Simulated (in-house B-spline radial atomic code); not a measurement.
# Es⁴¹⁺: excited configurations in jj coupling

Wanted: excitation energies of Es⁴¹⁺ as differences of total energies (ΔSCF).

Method: Dirac-Hartree-Fock, average of configuration, Fermi nucleus, basis-set limit. Code: in-house B-spline radial atomic code version 1.

### 1 What is computed

| Property | Result |
| --- | --- |
| element | einsteinium (Z = 99) |
| charge | +41 |
| electrons | 58 |
| configuration | 1s2 2s2 2p6 3s2 3p6 3d10 4s2 4p6 4d10 4f-6 4f+6 |
| Hamiltonian | Dirac-Coulomb |
| nucleus | Fermi, rms radius 5.850 fm |

In configurations, a minus sign after the shell means j = l − 1/2 and a plus sign j = l + 1/2; the count of electrons follows.

Settings of the run:

```ini
Z = 99
electrons = 58.0
configuration = 1s2 2s2 2p6 3s2 3p6 3d10 4s2 4p6 4d10 4f-6 4f+6
hamiltonian = dirac
method = hf
spin_polarised = False
nucleus = fermi
rms_radius = 5.850476623640732
mass_number = 252
atomic_mass = 252.082979173
speed_of_light = 137.035999084
```

This reference run was done before. Its total energy is -33033.380820 hartree, and its levels are (the highest eight at most):

```
orbital  occupation  energy (eV)  <r> (bohr)
  3d5/2           6     -5914.46      0.1280
  4s1/2           2     -3332.04      0.2794
  4p1/2           2     -3140.40      0.2759
  4p3/2           4     -2759.06      0.3096
  4d3/2           4     -2459.11      0.3010
  4d5/2           6     -2383.68      0.3109
  4f5/2           6     -1998.29      0.2883
  4f7/2           6     -1976.37      0.2928
```

### 2 Configuration 1s2 2s2 2p6 3s2 3p6 3d10 4s2 4p6 4d10 4f-4 4f+7 8f-1

Settings: those of step 1 with these lines changed.

```diff
@@ -2,3 +2,3 @@
 electrons = 58.0
-configuration = 1s2 2s2 2p6 3s2 3p6 3d10 4s2 4p6 4d10 4f-6 4f+6
+configuration = 1s2 2s2 2p6 3s2 3p6 3d10 4s2 4p6 4d10 4f-4 4f+7 8f-1
 hamiltonian = dirac
```

Main fields of the result record, rounded:

```text
status: converged
scf [iteration, energy, orbital gradient]:
  - [1, -32787.1344433, 6.75]
  - [2, -32958.4291089, 1.95]
  - [3, -32972.613494, 0.703]
  - [4, -32974.4796391, 0.26]
  - [5, -32974.7229746, 0.0744]
  - [6, -32974.747598, 0.0021]
  - [7, -32974.7476112, 3.99e-05]
  - [8, -32974.7476112, 4.96e-07]
energy [hartree]: {"total": -32974.7476112, "kinetic": 42318.0297598, "nuclear": -83375.4729581, "coulomb": 8549.42004944, "exact_exchange": -466.724462231}
breit [hartree]: {"gaunt": 54.24512, "retardation": -5.627555, "frequency_dependence": -1.428422}
qed [hartree]: {"self_energy": 46.85808, "uehling": -13.17692, "wichmann_kroll": 0.7580137}
recoil [hartree]: 0.03979313
total_with_corrections [hartree]: -32893.0795032
orbitals [hartree, bohr; first row names the columns]:
  - ["name", "occ", "eps", "<r>"]
  - ["1s1/2", 2.0, -5184.9206, 0.012201]
  - ["2s1/2", 2.0, -1051.1739, 0.05028]
  - ["2p1/2", 2.0, -1017.5447, 0.040293]
  - ["2p3/2", 4.0, -813.23224, 0.051477]
  - ["3s1/2", 2.0, -316.96349, 0.13102]
  - ["3p1/2", 2.0, -301.61605, 0.12256]
  - ["3p3/2", 4.0, -252.94852, 0.14227]
  - ["3d3/2", 4.0, -229.30959, 0.12219]
  - ["3d5/2", 6.0, -220.03857, 0.12794]
  - ["4s1/2", 2.0, -124.56944, 0.2785]
  - ["4p1/2", 2.0, -117.39543, 0.27499]
  - ["4p3/2", 4.0, -103.43927, 0.30816]
  - ["4d3/2", 4.0, -92.13576, 0.29963]
  - ["4d5/2", 6.0, -89.711172, 0.30893]
  - ["4f5/2", 4.0, -75.481476, 0.28589]
  - ["4f7/2", 7.0, -74.805702, 0.29016]
  - ["8f5/2", 1.0, -15.359034, 1.9101]
sum_r [bohr^k]: {"-1": 842.4449, "1": 13.22059, "2": 7.380714}
energy_minus_base [hartree]: 58.6332087
energy_minus_base_with_corrections [hartree]: 58.5874525
```

It took 0.7 s on 1 thread, shared host.

energy_minus_base is the energy less that of the reference run.

### 3 Run with 1s2 2s2 2p6 3s2 3p6 3d10 4s2 4p6 4d10 4f-5 4f+7

Settings: those of step 2 with these lines changed.

```diff
@@ -2,3 +2,3 @@
 electrons = 58.0
-configuration = 1s2 2s2 2p6 3s2 3p6 3d10 4s2 4p6 4d10 4f-4 4f+7 8f-1
+configuration = 1s2 2s2 2p6 3s2 3p6 3d10 4s2 4p6 4d10 4f-5 4f+7
 hamiltonian = dirac
```

Main fields:

```text
status: converged
scf [iteration, energy, orbital gradient]:
  - [1, -32844.1843053, 6.71]
  - [2, -33014.1247052, 2.03]
  - [3, -33030.3216873, 0.722]
  - [4, -33032.3615545, 0.261]
  - [5, -33032.6089944, 0.0779]
  - [6, -33032.6376659, 0.00223]
  - [7, -33032.6376816, 4.82e-05]
  - [8, -33032.6376816, 9.39e-07]
energy [hartree]: {"total": -33032.6376816, "kinetic": 42374.3511304, "nuclear": -83619.6881701, "coulomb": 8684.40599515, "exact_exchange": -471.706637083}
breit [hartree]: {"gaunt": 54.28149, "retardation": -5.630969, "frequency_dependence": -1.427312}
qed [hartree]: {"self_energy": 46.85013, "uehling": -13.17565, "wichmann_kroll": 0.7579401}
recoil [hartree]: 0.03978337
total_with_corrections [hartree]: -32950.9422705
orbitals [hartree, bohr; first row names the columns]:
  - ["name", "occ", "eps", "<r>"]
  - ["1s1/2", 2.0, -5182.4316, 0.012201]
  - ["2s1/2", 2.0, -1048.6262, 0.050279]
  - ["2p1/2", 2.0, -1015.0119, 0.040292]
  - ["2p3/2", 4.0, -810.68099, 0.051475]
  - ["3s1/2", 2.0, -314.41124, 0.13106]
  - ["3p1/2", 2.0, -299.09025, 0.12261]
  - ["3p3/2", 4.0, -250.40665, 0.14233]
  - ["3d3/2", 4.0, -226.82571, 0.12229]
  - ["3d5/2", 6.0, -217.46427, 0.128]
  - ["4s1/2", 2.0, -122.46654, 0.27935]
  - ["4p1/2", 2.0, -115.34028, 0.27591]
  - ["4p3/2", 4.0, -101.44241, 0.30951]
  - ["4d3/2", 4.0, -90.236834, 0.30116]
  - ["4d5/2", 6.0, -87.706854, 0.31076]
  - ["4f5/2", 5.0, -73.39762, 0.28832]
  - ["4f7/2", 7.0, -72.685295, 0.29273]
sum_r [bohr^k]: {"-1": 844.9117, "1": 11.65368, "2": 3.404207}
energy_minus_base [hartree]: 0.743138283
energy_minus_base_with_corrections [hartree]: 0.724685223
```

It took 0.55 s on 1 thread, shared host.

### 4 Configuration 1s2 2s2 2p6 3s2 3p6 3d10 4s2 4p6 4d10 4f-4 4f+8

Settings: those of step 3 with these lines changed.

```diff
@@ -2,3 +2,3 @@
 electrons = 58.0
-configuration = 1s2 2s2 2p6 3s2 3p6 3d10 4s2 4p6 4d10 4f-5 4f+7
+configuration = 1s2 2s2 2p6 3s2 3p6 3d10 4s2 4p6 4d10 4f-4 4f+8
 hamiltonian = dirac
```

Main fields:

```text
status: converged
scf [iteration, energy, orbital gradient]:
  - [1, -32843.6339588, 6.72]
  - [2, -33013.6102635, 2.12]
  - [3, -33029.6831455, 0.77]
  - [4, -33031.7115923, 0.271]
  - [5, -33031.9586353, 0.0794]
  - [6, -33031.9870414, 0.00218]
  - [7, -33031.9870564, 4.18e-05]
  - [8, -33031.9870564, 4.3e-07]
energy [hartree]: {"total": -33031.9870564, "kinetic": 42372.3892581, "nuclear": -83615.4768801, "coulomb": 8683.44507834, "exact_exchange": -472.34451279}
breit [hartree]: {"gaunt": 54.26653, "retardation": -5.630985, "frequency_dependence": -1.427685}
qed [hartree]: {"self_energy": 46.85275, "uehling": -13.17571, "wichmann_kroll": 0.757944}
recoil [hartree]: 0.03978542
total_with_corrections [hartree]: -32950.3044218
orbitals [hartree, bohr; first row names the columns]:
  - ["name", "occ", "eps", "<r>"]
  - ["1s1/2", 2.0, -5182.4753, 0.012201]
  - ["2s1/2", 2.0, -1048.672, 0.050279]
  - ["2p1/2", 2.0, -1015.0558, 0.040292]
  - ["2p3/2", 4.0, -810.72862, 0.051476]
  - ["3s1/2", 2.0, -314.449, 0.13105]
  - ["3p1/2", 2.0, -299.07762, 0.12258]
  - ["3p3/2", 4.0, -250.47571, 0.14234]
  - ["3d3/2", 4.0, -226.76364, 0.12222]
  - ["3d5/2", 6.0, -217.57446, 0.12804]
  - ["4s1/2", 2.0, -122.48194, 0.27933]
  - ["4p1/2", 2.0, -115.27179, 0.27592]
  - ["4p3/2", 4.0, -101.49022, 0.30945]
  - ["4d3/2", 4.0, -90.102077, 0.30127]
  - ["4d5/2", 6.0, -87.814142, 0.31061]
  - ["4f5/2", 4.0, -73.35832, 0.28834]
  - ["4f7/2", 8.0, -72.739207, 0.29261]
sum_r [bohr^k]: {"-1": 844.8691, "1": 11.65645, "2": 3.405872}
energy_minus_base [hartree]: 1.39376344
energy_minus_base_with_corrections [hartree]: 1.36253391
```

Wall time 0.53 s (1 thread, shared host).

### 5 All configurations in order

| net move | configuration | energy above the reference (eV) | with Breit, QED, recoil (eV) | largest <r> (bohr) |
| --- | --- | --- | --- | --- |
| 4f5/2 → 4f7/2 | 1s2 2s2 2p6 3s2 3p6 3d10 4s2 4p6 4d10 4f-5 4f+7 | 20.222 | 19.720 | 0.311 |
| 2×4f5/2 → 2×4f7/2 | 1s2 2s2 2p6 3s2 3p6 3d10 4s2 4p6 4d10 4f-4 4f+8 | 37.926 | 37.076 | 0.311 |
| 2×4f5/2 → 4f7/2, 8f5/2 | 1s2 2s2 2p6 3s2 3p6 3d10 4s2 4p6 4d10 4f-4 4f+7 8f-1 | 1595.49 | 1594.25 | 1.91 |

**Reading.** At the bottom stands 4f5/2 → 4f7/2 (20.222 eV), at the top 2×4f5/2 → 4f7/2, 8f5/2 (1595.49 eV). Two partly filled shells share a symmetry and can mix in the average, which may lower the energy, for: 2×4f5/2 → 4f7/2, 8f5/2. These are averages over configurations, without correlation, not spectroscopic levels.
